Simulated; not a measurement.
# ReOs: a trial structure relaxed

The task: take a trial cell of ReOs to zero force and stress.

Program: an electronic-structure code. Level of theory: DFT PBE, scalar-relativistic, plane waves, PAW. These are calculated values, not measurements.

**1. The starting structure**

It takes space group F-43m (No. 216, cubic). The conventional cell has a = 5.135 Å, b = 5.135 Å, c = 5.135 Å, α = 90.00°, β = 90.00°, γ = 90.00°. Re (site symmetry -43m) is surrounded by 4 Os at 2.22 Å. Os (site symmetry -43m) has 4 Re at 2.22 Å in its first shell of neighbours.

Structure file:

```xyz
2
Lattice="0.0000 2.5675 2.5675 2.5675 0.0000 2.5675 2.5675 2.5675 0.0000" Properties=species:S:1:pos:R:3 pbc="T T T"
Re    0.0000    0.0000    0.0000
Os    3.8512    3.8512    3.8512
```

Recipe of the guess: species swapped into a database cell of GaAs (F-43m, No. 216), with Re on the Ga sites and Os on the As sites. Lengths come from tabulated atomic sizes and are only a guess.

**2. Probe: one point on a coarse mesh**

The input, input.yaml:

```yaml
crystal:
  lattice:
    - [0.0, 2.56746861, 2.56746861]
    - [2.56746861, 0.0, 2.56746861]
    - [2.56746861, 2.56746861, 0.0]
  atoms:
    - { symbol: Re, position: [0.0, 0.0, 0.0] }
    - { symbol: Os, position: [0.75, 0.75, 0.75] }
basis:
  ecutwfc: 420
kpoints:
  mp_grid: { grid: [6, 6, 6] }
hamiltonian:
  xc: pbe
scf:
  occupations: { method: gaussian, width: 0.1 }
  lower_state_search: "off"
output:
  forces: true
  stress: true
  eigenvalues: true
```

Started as:

```bash
$ dft run input.yaml --threads 1 --pin off --max-ram 2560MiB --backend cpu --events-out ev --progress --plain --runs-dir out
```

What it wrote (excerpt; [...] marks lines left out):

```text
Warning: RAYON_NUM_THREADS=1 ignored (pool sized by the plan → 1); use --threads N
[...]
Pseudopotentials: kind: paw
Pseudopotential: Re, paw, valence charge 15, recommended cutoff 420 eV (normal), Re.paw
Pseudopotential: Os, paw, valence charge 16, recommended cutoff 420 eV (normal), Os.paw
Functional definition: PBE
[...]
Crystal: 2 atoms, lattice volume = 33.849 Å³
Basis set: ecut = 420 eV, 645 PW (Γ), exchange–correlation on 50×50×50 points (8 copies of the dense FFT grid, shifted against one another)
Bands: 20, of which v1, the nominal top of the filled ones, is band 16 counted from 1 (15 counted from 0)
Symmetry: 24 space group operations
Space group: F-43m (ITA 216), of the structure as read, at distance tolerance 3.2e-5 Å
k-points: 16 of 216 (time reversal used)
[...]
SCF iter   1: F=—  HF=-22247.706368 eV  |F-HF|=—  |Δ(HF+E_count)|=         —  Δρ=1.44e-2  dr2=1.02e-1  ethr=1.77e-3  ⟨swp⟩=5.0  Hψ=1400  notcnv=0
[...]
SCF iter   7: F=-22247.683153 eV  HF=-22247.683153 eV  |F-HF|=2.43e-9  |Δ(HF+E_count)|=   5.19e-8  Δρ=4.56e-6  dr2=6.34e-9  ethr=3.23e-10  ⟨swp⟩=5.8  Hψ=1136  notcnv=0
[...]
SCF converged after 7 iterations
Free energy (F): -22247.683153 eV
[...]
E sigma→0 (E₀):  -22247.677572 eV
Entropy (-TS):   -0.011163 eV (-5.581 meV/atom)
Fermi energy:    20.581779 eV
[...]
--- Forces (eV/Å), atoms counted from 1 ---
  atom   1  Re     0.00000000    -0.00000000     0.00000000
  atom   2  Os    -0.00000000     0.00000000    -0.00000000
[...]
--- Stress (GPa, compression-positive) ---
       88.714730       0.000000       0.000000
        0.000000      88.714730      -0.000000
        0.000000      -0.000000      88.714730
  P = ⅓ Tr σ = 88.7147 GPa (887.147 kbar)
--- Band table (eV; the first three rows and the last of 16) ---
  k-point 0: bands = ["-65.4078", "-59.0436", "-25.2800", "-25.2800", "-25.2800", "-21.0501", "-21.0501", "-21.0501", "11.8301", "15.2960", "15.2960", "16.7982", "16.7982", "16.7982", "20.6328", "20.6328", "20.6328", "25.3398", "25.3398", "32.2477"]
[...]
```

Wall time 1.4 s (1 thread of AMD EPYC 7R13 (Zen 3), shared host); peak memory 0.32 GiB.

The probe gives pressure 88.7 GPa, largest force 0.00 eV/Å, gap on this mesh none (metal). A guess like this is first relaxed loosely on the coarse mesh.

**3. Coarse relaxation**

Edit input.yaml of step 2 so:

```diff
@@ -21 +21,6 @@
   eigenvalues: true
+relax:
+  adjacent_minimum: "off"
+  f_tol: 0.04
+  max_steps: 70
+  cell: { stress_tol: 0.4 }
```

Started as:

```bash
$ dft run input.yaml --threads 1 --pin off --max-ram 2560MiB --backend cpu --events-out ev --progress --plain --runs-dir out
```

What it wrote:

```text
Warning: RAYON_NUM_THREADS=1 ignored (pool sized by the plan → 1); use --threads N
Engine: dft, x86_64-unknown-linux-gnu
[... 4 set-up lines as earlier in the session ...]
  parameter kappa = 0.804
  parameter beta = 0.06672455060314922
  exchange = pbe_x(kappa = kappa, mu = beta*pi^2/3)
  correlation = pbe_c(beta = beta)
Crystal: 2 atoms, lattice volume = 33.849 Å³
Basis set: ecut = 420 eV, 645 PW (Γ), exchange–correlation on 50×50×50 points (8 copies of the dense FFT grid, shifted against one another)
Bands: 20, of which v1, the nominal top of the filled ones, is band 16 counted from 1 (15 counted from 0)
[... 2 set-up lines as earlier in the session ...]
k-points: 16 of 216 (time reversal used)
Non-local potential: Re, projectors of the file, l = 0: 3, l = 1: 2, l = 2: 2, l = 3: 1
Non-local potential: Os, projectors of the file, l = 0: 3, l = 1: 2, l = 2: 2, l = 3: 1
PAW form: soft (Blöchl's): semilocal exchange-correlation on the pseudo side does not see the compensation charge
PAW one-centre angular grid: Re, 590 points (default); XC on 64 Gauss nodes
PAW one-centre angular grid: Os, 590 points (default); XC on 64 Gauss nodes
Initial density: superposition of atomic densities (neutral atoms: chi_scale 0, normalization atom), corrected by the library's trained network
Initial wavefunctions: pseudopotential atomic-orbital guess
Functional: x = pbe(κ = 0.804, μ = 0.2195149727645171), c = pbe(β = 0.06672455060314922)
SCF iter   1: F=—  HF=-22247.706368 eV  |F-HF|=—  |Δ(HF+E_count)|=         —  Δρ=1.44e-2  dr2=1.02e-1  ethr=1.77e-3  ⟨swp⟩=5.0  Hψ=1400  notcnv=0
preconditioner: auto → Kerker (q_TF=auto, 2.689 Å⁻¹)  [metal: Δε(μ)=0.075 eV  Ē_g=7.468 eV  σ=0.100 eV  W_gap=0.37  n_scr=14 (ndim 8)  ℏωp=24.7 eV  f_vac=0.000  D(μ)=2.23/eV (n_scr^D=14)]
SCF iter   2: F=—  HF=-22247.691436 eV  |F-HF|=—  |Δ(HF+E_count)|=   1.49e-2  Δρ=8.31e-3  dr2=3.41e-2  ethr=3.30e-4  ⟨swp⟩=1.0  Hψ=448  notcnv=0
SCF iter   3: F=—  HF=-22247.683217 eV  |F-HF|=—  |Δ(HF+E_count)|=   8.22e-3  Δρ=1.15e-3  dr2=5.13e-4  ethr=1.10e-4  ⟨swp⟩=2.0  Hψ=438  notcnv=0
SCF iter   4: F=—  HF=-22247.683157 eV  |F-HF|=—  |Δ(HF+E_count)|=   5.94e-5  Δρ=2.88e-4  dr2=4.21e-5  ethr=1.65e-6  ⟨swp⟩=2.6  Hψ=472  notcnv=0
SCF iter   5: F=—  HF=-22247.683152 eV  |F-HF|=—  |Δ(HF+E_count)|=   5.13e-6  Δρ=9.12e-5  dr2=2.76e-6  ethr=1.36e-7  ⟨swp⟩=2.1  Hψ=403  notcnv=0
SCF iter   6: F=—  HF=-22247.683153 eV  |F-HF|=—  |Δ(HF+E_count)|=   1.02e-6  Δρ=1.88e-5  dr2=1.15e-7  ethr=8.90e-9  ⟨swp⟩=2.1  Hψ=410  notcnv=0
SCF iter   7: F=-22247.683153 eV  HF=-22247.683153 eV  |F-HF|=2.43e-9  |Δ(HF+E_count)|=   5.19e-8  Δρ=4.56e-6  dr2=6.34e-9  ethr=3.23e-10  ⟨swp⟩=5.8  Hψ=1136  notcnv=0
SCF 1 converged in 7 iterations: F = -22247.683153 eV  dr2 = 6.34e-9
relax step   1: F+E_penalty+E_count = -22247.68315313 eV  Δ(F+E_penalty+E_count) = +0.000e0 eV  max|allowed force component| = 3.886e-16 eV/Å  Δτ_max = 0.0000 Å  P = +88.715 GPa  Ω = 33.849 Å³  (7 SCF iters, dr2 threshold 1.00e-7 eV, accepted)
Crystal: 2 atoms, lattice volume = 39.045 Å³
Basis set: ecut = 420 eV, 749 PW (Γ), exchange–correlation on 50×50×50 points (8 copies of the dense FFT grid, shifted against one another)
Initial density: handed on by an earlier stage of this run
Initial wavefunctions: those handed on with the density
iter 1 solved again at ethr=4.08e-4 eV; its pass at ethr=3.10e-3 eV (dr2=1.26e-1 eV) is discarded
SCF iter   1: F=—  HF=-22249.525805 eV  |F-HF|=—  |Δ(HF+E_count)|=         —  Δρ=1.39e-2  dr2=1.25e-1  ethr=4.08e-4  ⟨swp⟩=1.0  Hψ=1679  notcnv=0
preconditioner: auto → none  [insulator: Δε(μ)=0.117 eV  Ē_g=6.433 eV  σ=0.100 eV  W_gap=0.59  n_scr=14 (ndim 8)  ℏωp=23.0 eV  f_vac=0.000  D(μ)=1.41/eV (n_scr^D=14)  ε∞_Penn≈13.8]
SCF iter   2: F=—  HF=-22249.493748 eV  |F-HF|=—  |Δ(HF+E_count)|=   3.21e-2  Δρ=5.12e-3  dr2=1.22e-2  ethr=4.05e-4  ⟨swp⟩=2.0  Hψ=511  notcnv=0
SCF iter   3: F=—  HF=-22249.492228 eV  |F-HF|=—  |Δ(HF+E_count)|=   1.52e-3  Δρ=1.27e-3  dr2=4.81e-4  ethr=3.93e-5  ⟨swp⟩=2.1  Hψ=419  notcnv=0
SCF iter   4: F=—  HF=-22249.492275 eV  |F-HF|=—  |Δ(HF+E_count)|=   4.77e-5  Δρ=1.85e-4  dr2=5.14e-6  ethr=1.55e-6  ⟨swp⟩=1.9  Hψ=406  notcnv=0
SCF iter   5: F=—  HF=-22249.492280 eV  |F-HF|=—  |Δ(HF+E_count)|=   4.49e-6  Δρ=1.26e-5  dr2=3.81e-8  ethr=1.66e-8  ⟨swp⟩=2.0  Hψ=437  notcnv=0
SCF iter   6: F=-22249.492280 eV  HF=-22249.492280 eV  |F-HF|=1.71e-10  |Δ(HF+E_count)|=   1.63e-8  Δρ=1.97e-6  dr2=8.38e-10  ethr=1.23e-10  ⟨swp⟩=2.1  Hψ=1025  notcnv=0
SCF 2 converged in 6 iterations: F = -22249.492280 eV  dr2 = 8.38e-10
relax step   2: F+E_penalty+E_count = -22249.49227988 eV  Δ(F+E_penalty+E_count) = -1.809e0 eV  max|allowed force component| = 3.516e-16 eV/Å  Δτ_max = 0.0000 Å  P = +29.460 GPa  Ω = 39.045 Å³  energy of the carried Pulay correction = -3.367e-3 eV  (6 SCF iters, dr2 threshold 2.00e-7 eV, accepted)
Crystal: 2 atoms, lattice volume = 42.262 Å³
Basis set: ecut = 420 eV, 869 PW (Γ), exchange–correlation on 50×50×50 points (8 copies of the dense FFT grid, shifted against one another)
iter 1 solved again at ethr=9.29e-5 eV; its pass at ethr=3.10e-3 eV (dr2=2.88e-2 eV) is discarded
SCF iter   1: F=—  HF=-22249.857089 eV  |F-HF|=—  |Δ(HF+E_count)|=         —  Δρ=6.60e-3  dr2=2.86e-2  ethr=9.29e-5  ⟨swp⟩=1.0  Hψ=1766  notcnv=0
preconditioner: auto → none  [insulator: Δε(μ)=0.124 eV  Ē_g=5.898 eV  σ=0.100 eV  W_gap=0.62  n_scr=14 (ndim 8)  ℏωp=22.1 eV  f_vac=0.000  D(μ)=1.37/eV (n_scr^D=14)  ε∞_Penn≈15.1]
SCF iter   2: F=—  HF=-22249.850676 eV  |F-HF|=—  |Δ(HF+E_count)|=   6.41e-3  Δρ=2.70e-3  dr2=3.31e-3  ethr=9.23e-5  ⟨swp⟩=2.0  Hψ=427  notcnv=0
SCF iter   3: F=—  HF=-22249.850308 eV  |F-HF|=—  |Δ(HF+E_count)|=   3.69e-4  Δρ=6.16e-4  dr2=1.13e-4  ethr=1.07e-5  ⟨swp⟩=1.9  Hψ=397  notcnv=0
SCF iter   4: F=—  HF=-22249.850308 eV  |F-HF|=—  |Δ(HF+E_count)|=   3.16e-7  Δρ=9.40e-5  dr2=1.39e-6  ethr=3.64e-7  ⟨swp⟩=2.0  Hψ=407  notcnv=0
iter 5 did not close the SCF: its close was put off for the readings that it lacked (scf_convergence_deferred on its scf_iter line)
SCF iter   5: F=-22249.850309 eV  HF=-22249.850309 eV  |F-HF|=6.44e-10  |Δ(HF+E_count)|=   8.58e-7  Δρ=5.84e-6  dr2=9.54e-9  ethr=4.49e-9  ⟨swp⟩=2.0  Hψ=437  notcnv=0
SCF iter   6: F=-22249.850309 eV  HF=-22249.850309 eV  |F-HF|=2.55e-11  |Δ(HF+E_count)|=   3.24e-9  Δρ=8.29e-7  dr2=2.11e-10  ethr=3.08e-11  ⟨swp⟩=1.4  Hψ=963  notcnv=0
SCF 3 converged in 6 iterations: F = -22249.850309 eV  dr2 = 2.11e-10
relax step   3: F+E_penalty+E_count = -22249.85030874 eV  Δ(F+E_penalty+E_count) = -3.580e-1 eV  max|allowed force component| = 1.434e-16 eV/Å  Δτ_max = 0.0000 Å  P = +7.751 GPa  Ω = 42.262 Å³  energy of the carried Pulay correction = -5.224e-3 eV  (6 SCF iters, dr2 threshold 2.00e-7 eV, accepted)
[... 11 lines left out ...]
relax step   4: F+E_penalty+E_count = -22249.88445807 eV  Δ(F+E_penalty+E_count) = -3.415e-2 eV  max|allowed force component| = 8.789e-17 eV/Å  Δτ_max = 0.0000 Å  P = +1.128 GPa  Ω = 43.543 Å³  energy of the carried Pulay correction = -5.920e-3 eV  (6 SCF iters, dr2 threshold 2.00e-7 eV, accepted)
[... 12 lines left out ...]
relax step   5: F+E_penalty+E_count = -22249.88516293 eV  Δ(F+E_penalty+E_count) = -7.049e-4 eV  max|allowed force component| = 1.457e-16 eV/Å  Δτ_max = 0.0000 Å  P = -0.007 GPa  Ω = 43.782 Å³  energy of the carried Pulay correction = -6.048e-3 eV  (6 SCF iters, dr2 threshold 2.00e-7 eV, accepted)
[... 12 lines left out ...]
relax step   6: F+E_penalty+E_count = -22249.89866871 eV  Δ(F+E_penalty+E_count) = -1.351e-2 eV  max|allowed force component| = 1.480e-16 eV/Å  Δτ_max = 0.0000 Å  P = +0.544 GPa  Ω = 43.782 Å³  stress off target by 5.44e-1 GPa  SCF on the basis re-selected at this cell (its energy is not comparable with the rows above)  (6 SCF iters)
[... 14 lines left out ...]
relax step   7: F+E_penalty+E_count = -22249.89881652 eV  Δ(F+E_penalty+E_count) = -1.478e-4 eV  max|allowed force component| = 1.596e-16 eV/Å  Δτ_max = 0.0000 Å  P = +0.031 GPa  Ω = 43.897 Å³  energy of the carried Pulay correction = -5.870e-5 eV  (6 SCF iters, dr2 threshold 2.00e-7 eV, accepted)
iter 1 solved again at ethr=1.44e-7 eV; its pass at ethr=3.10e-3 eV (dr2=4.47e-5 eV) is discarded
SCF iter   1: F=—  HF=-22249.898872 eV  |F-HF|=—  |Δ(HF+E_count)|=         —  Δρ=7.76e-6  dr2=4.20e-9  ethr=1.44e-7  ⟨swp⟩=3.0  Hψ=2134  notcnv=0
eigensolver tolerance schedule: the retry pair's looser diagonalisation over-reported the residual by 10659.94 of it (diagonalisation noise at 0.98 of the residual, at the tolerance the schedule requests for it); recorded, not acted on — ethr = c·dr2/N_el stays at c = 1.0e-1
preconditioner: auto → none  [insulator: Δε(μ)=0.115 eV  Ē_g=5.647 eV  σ=0.100 eV  W_gap=0.58  n_scr=14 (ndim 8)  ℏωp=21.7 eV  f_vac=0.000  D(μ)=1.46/eV (n_scr^D=14)  ε∞_Penn≈15.8]
SCF iter   2: F=—  HF=-22249.898874 eV  |F-HF|=—  |Δ(HF+E_count)|=   1.90e-6  Δρ=3.90e-6  dr2=1.03e-9  ethr=1.35e-11  ⟨swp⟩=3.4  Hψ=713  notcnv=0
iter 3 did not close the SCF: its close was put off for the readings that it lacked (scf_convergence_deferred on its scf_iter line)
SCF iter   3: F=-22249.898874 eV  HF=-22249.898874 eV  |F-HF|=2.18e-11  |Δ(HF+E_count)|=  2.69e-10  Δρ=9.85e-7  dr2=7.39e-11  ethr=3.33e-12  ⟨swp⟩=2.0  Hψ=553  notcnv=0
iter 4 did not close the SCF: its close was put off for the readings that it lacked (scf_convergence_deferred on its scf_iter line)
SCF iter   4: F=-22249.898874 eV  HF=-22249.898874 eV  |F-HF|=7.28e-12  |Δ(HF+E_count)|=  4.37e-11  Δρ=1.57e-7  dr2=8.41e-12  ethr=1.00e-12  ⟨swp⟩=1.0  Hψ=320  notcnv=0
iter 5 did not close the SCF: its close was put off for the readings that it lacked (scf_convergence_deferred on its scf_iter line)
SCF iter   5: F=-22249.898874 eV  HF=-22249.898874 eV  |F-HF|=0.00e0  |Δ(HF+E_count)|=    0.00e0  Δρ=1.41e-8  dr2=4.27e-14  ethr=1.00e-12  ⟨swp⟩=1.0  Hψ=320  notcnv=0
iter 6 did not close the SCF: its close was put off for the readings that it lacked (scf_convergence_deferred on its scf_iter line)
SCF iter   6: F=-22249.898874 eV  HF=-22249.898874 eV  |F-HF|=3.64e-12  |Δ(HF+E_count)|=  1.09e-11  Δρ=2.91e-9  dr2=3.55e-15  ethr=1.00e-12  ⟨swp⟩=1.0  Hψ=320  notcnv=0
SCF iter   7: F=-22249.898874 eV  HF=-22249.898874 eV  |F-HF|=0.00e0  |Δ(HF+E_count)|=  3.64e-12  Δρ=6.12e-10  dr2=1.23e-16  ethr=1.00e-12  ⟨swp⟩=1.0  Hψ=704  notcnv=0
SCF 8 converged in 7 iterations: F = -22249.898874 eV  dr2 = 1.23e-16
relax step   8: F+E_penalty+E_count = -22249.89887402 eV  Δ(F+E_penalty+E_count) = -5.750e-5 eV  max|allowed force component| = 1.688e-16 eV/Å  Δτ_max = 0.0000 Å  P = +0.029 GPa  Ω = 43.897 Å³  stress off target by 2.87e-2 GPa  SCF on the basis re-selected at this cell (its energy is not comparable with the rows above)  (7 SCF iters)
basis re-selected at this cell: Δ(F+E_penalty+E_count) = -5.750e-5 eV, ΔP = -0.002 GPa vs the last step (what re-selecting the basis moved, of the pressure what is left beyond the Pulay correction that the steps carried, after the strain that the cell walked since its last selection, with what the two solves' SCF thresholds leave and, on support functions, any second-order correction that the steps lacked; it is no measure of the basis error at this ecutwfc). This SCF's stress stands 2.87e-2 GPa from its target on what of the cell is left free (relax.cell.stress_tol is 4.00e-1 GPa) and its largest allowed force component is 1.69e-16 eV/Å (relax.f_tol is 4.00e-2 eV/Å): within both
SCF converged after 7 iterations
Free energy (F): -22249.898874 eV
Harris-Foulkes:  -22249.898874 eV  (|F-HF|=0.00e0)
Internal energy: -22249.891562 eV  (E = F + TS)
E sigma→0 (E₀):  -22249.895218 eV
Entropy (-TS):   -0.007312 eV (-3.656 meV/atom)
Fermi energy:    14.751178 eV
--- Per-component energies (eV) ---
  E_band       = -441.984336
  E_kinetic    = 1097.599876
  E_local      = -2806.819399  (includes V_loc(G=0)·N_el)
  E_nonlocal   = 51.908988
  E_hartree    = 1076.037739
  E_xc         = -666.125847
  E_vxc        = -581.981724  (∫ρ·V_xc dr)
  E_paw        = -17672.082224  (= ΣΔE_a)
  E_vpaw       = -354.767400  (= ΣTr[D̂ρ^β])
  E_aug_tail   = -0.000153  (compensation charges beyond the density's cutoff)
  E_ewald      = -3330.410542
  E_smearing   = -0.007312  (= −TS)
  E_closure    = 0.000000  (closes the sum)
  Σ components = -22249.898874   (vs F -22249.898874, Δ=0.00e0)
--- Forces (eV/Å), atoms counted from 1 ---
  atom   1  Re    -0.00000000    -0.00000000    -0.00000000
  atom   2  Os     0.00000000     0.00000000     0.00000000
  max |Σ_I F_I| component: 1.43e-16 eV/Å
--- Stress (GPa, compression-positive) ---
        0.028743       0.000000       0.000000
        0.000000       0.028743      -0.000000
        0.000000      -0.000000       0.028743
  P = ⅓ Tr σ = 0.0287 GPa (0.287 kbar)
--- Band table (eV; the first three rows and the last of 16) ---
  k-point 0: bands = ["-71.1051", "-65.0744", "-30.6442", "-30.6442", "-30.6442", "-26.9611", "-26.9611", "-26.9611", "7.4178", "11.0093", "11.0093", "11.6911", "11.6911", "11.6911", "14.6904", "14.6904", "14.6904", "17.9530", "17.9530", "25.4857"]
  k-point 1: bands = ["-71.1046", "-65.0753", "-30.6500", "-30.6500", "-30.6429", "-26.9647", "-26.9537", "-26.9537", "7.9130", "10.8389", "10.8389", "11.6217", "12.0240", "12.0240", "14.1224", "14.6640", "14.6640", "17.8837", "17.8837", "24.1672"]
  k-point 2: bands = ["-71.1034", "-65.0772", "-30.6616", "-30.6616", "-30.6406", "-26.9717", "-26.9390", "-26.9390", "9.1142", "10.9157", "10.9157", "11.4541", "11.9874", "11.9874", "13.3429", "15.0873", "15.0873", "17.5735", "17.5735", "20.1653"]
  k-point 15: bands = ["-71.1021", "-65.0794", "-30.6979", "-30.6953", "-30.5929", "-27.0264", "-26.9015", "-26.8973", "10.2294", "10.2309", "11.4025", "11.5280", "12.5619", "12.9298", "13.2527", "13.9593", "17.7144", "17.7871", "18.2071", "18.3206"]
--- Relaxed structure (6 steps of the walk, 6 accepted, 2 SCFs on fresh bases) ---
  F+E_penalty+E_count = -22249.89887402 eV   max|allowed force component| = 1.688e-16 eV/Å   (the final SCF, on the basis selected at the relaxed cell)
  cell:  # Å, volume = 43.8971 Å³
    - [-1.4510133923322714e-32, 2.799853901664442, 2.799853901664442]
    - [2.799853901664442, 2.1267871719539264e-33, 2.799853901664442]
    - [2.799853901664442, 2.799853901664442, 6.852744722643157e-33]
  atoms:
    - { symbol: Re, position: [3.100528826640873e-33, -1.7252942664372596e-33, -2.275388090518705e-33] }
    - { symbol: Os, position: [0.7499999999999998, 0.7499999999999998, 0.7499999999999998] }
```

Wall time 10 s (1 thread of AMD EPYC 7R13 (Zen 3), shared host); peak memory 0.35 GiB.

Step by step:

| step | energy from step 1 (eV/cell) | largest force component (eV/Å) | pressure (GPa) | volume (Å³) |
| --- | --- | --- | --- | --- |
| 1 | 0.0000 | 0.0000 | 88.71 | 33.85 |
| 2 | -1.8091 | 0.0000 | 29.46 | 39.04 |
| 3 | -2.1672 | 0.0000 | 7.75 | 42.26 |
| 4 | -2.2013 | 0.0000 | 1.13 | 43.54 |
| 5 | -2.2020 | 0.0000 | -0.01 | 43.78 |
| 6 | -2.2155 | 0.0000 | 0.54 | 43.78 |
| 7 | -2.2157 | 0.0000 | 0.03 | 43.90 |
| 8 | -2.2157 | 0.0000 | 0.03 | 43.90 |

Step 1 is the start. Steps 6, 8 each repeat the geometry before them on a plane-wave basis chosen anew, so the energy can jump there without any move.

Lengths and angles in the start's conventional setting:

|  | before | after | change |
| --- | --- | --- | --- |
| a (Å) | 5.135 | 5.600 | +9.1 % |
| b (Å) | 5.135 | 5.600 | +9.1 % |
| c (Å) | 5.135 | 5.600 | +9.1 % |
| volume (Å³/atom) | 16.92 | 21.95 | +29.7 % |
| shortest distance (Å) | 2.223 | 2.425 | +9.1 % |
| space group (0.01 Å) | F-43m | F-43m | same |

Forces and stress were held to the start's 24 operations: a distortion of lower symmetry was not tested.

**4. Spin check on a coarse mesh**

The input, input.yaml:

```yaml
crystal:
  lattice:
    - [0.0, 2.7998539017, 2.7998539017]
    - [2.7998539017, 0.0, 2.7998539017]
    - [2.7998539017, 2.7998539017, 0.0]
  atoms:
    - { symbol: Re, position: [0.0, 0.0, 0.0], spin: 1.0 }
    - { symbol: Os, position: [0.25, 0.25, 0.25], spin: 1.0 }
basis:
  ecutwfc: 420
kpoints:
  mp_grid: { grid: [6, 6, 6] }
hamiltonian:
  xc: pbe
scf:
  occupations: { method: gaussian, width: 0.1 }
  lower_state_search: "off"
output:
  forces: true
  stress: true
  eigenvalues: true
  populations: true
magnetization:
  spin_polarized: true
```

Started as:

```bash
$ dft run input.yaml --threads 1 --pin off --max-ram 2560MiB --backend cpu --events-out ev --progress --plain --runs-dir out
```

What it wrote (excerpt; [...] marks lines left out):

```text
[...]
SCF converged after 16 iterations
Magnetization: -0.0000 μB (15.5000 up, 15.5000 down)
Absolute magnetization: 0.0000 μB (∫|ρ↑−ρ↓|, with the PAW one-centre terms)
Spin contamination: 0.0000 ħ² per cell (⟨S²⟩ above its minimum at these occupations)
Per-site moments (μB) at R_I (Å): [(5.979582485719566e-8, 1.0002071498748364), (-1.2836636537270392e-7, 1.0002071498748364)]
Free energy (F): -22249.898874 eV
[...]
E sigma→0 (E₀):  -22249.895218 eV
Entropy (-TS):   -0.007312 eV (-3.656 meV/atom)
Fermi energy:    14.751179 eV
[...]
--- Forces (eV/Å), atoms counted from 1 ---
  atom   1  Re    -0.00000000     0.00000000    -0.00000000
  atom   2  Os     0.00000000    -0.00000000     0.00000000
[...]
--- Stress (GPa, compression-positive) ---
        0.028743       0.000000       0.000000
        0.000000       0.028743       0.000000
        0.000000       0.000000       0.028743
  P = ⅓ Tr σ = 0.0287 GPa (0.287 kbar)
--- Band table (eV; the first three rows and the last of 32) ---
  k-point 0 ↑: bands = ["-71.1051", "-65.0744", "-30.6442", "-30.6442", "-30.6442", "-26.9611", "-26.9611", "-26.9611", "7.4178", "11.0093", "11.0093", "11.6911", "11.6911", "11.6911", "14.6904", "14.6904", "14.6904", "17.9530", "17.9530", "25.4857", "25.9904"]
[...]
--- Löwdin populations: 2 sites ---
  site symbol       q [e]    m [muB]
     0     Re     14.8974     0.0000
     1     Os     15.8640    -0.0000
  spilling = 0.007697 (of n_electrons = 31.000000)
```

It took 6.4 s on 1 thread of AMD EPYC 7R13 (Zen 3), shared host; peak memory 0.35 GiB.

Per atom:

| atom | Löwdin electrons |
| --- | --- |
| Re1 | 14.90 |
| Os2 | 15.86 |

The Löwdin counts miss 0.24 of the 31 electrons, which the atomic orbitals do not span, so they are no charges.

The same cell is solved with trial moments on Os and Re. The largest site moment that stays is 0.00 μB and the cell's total 0.00 μB. The workflow keeps spin only above 0.25 μB on a site, so the next run goes without spin.

[end of part 1 of 2]
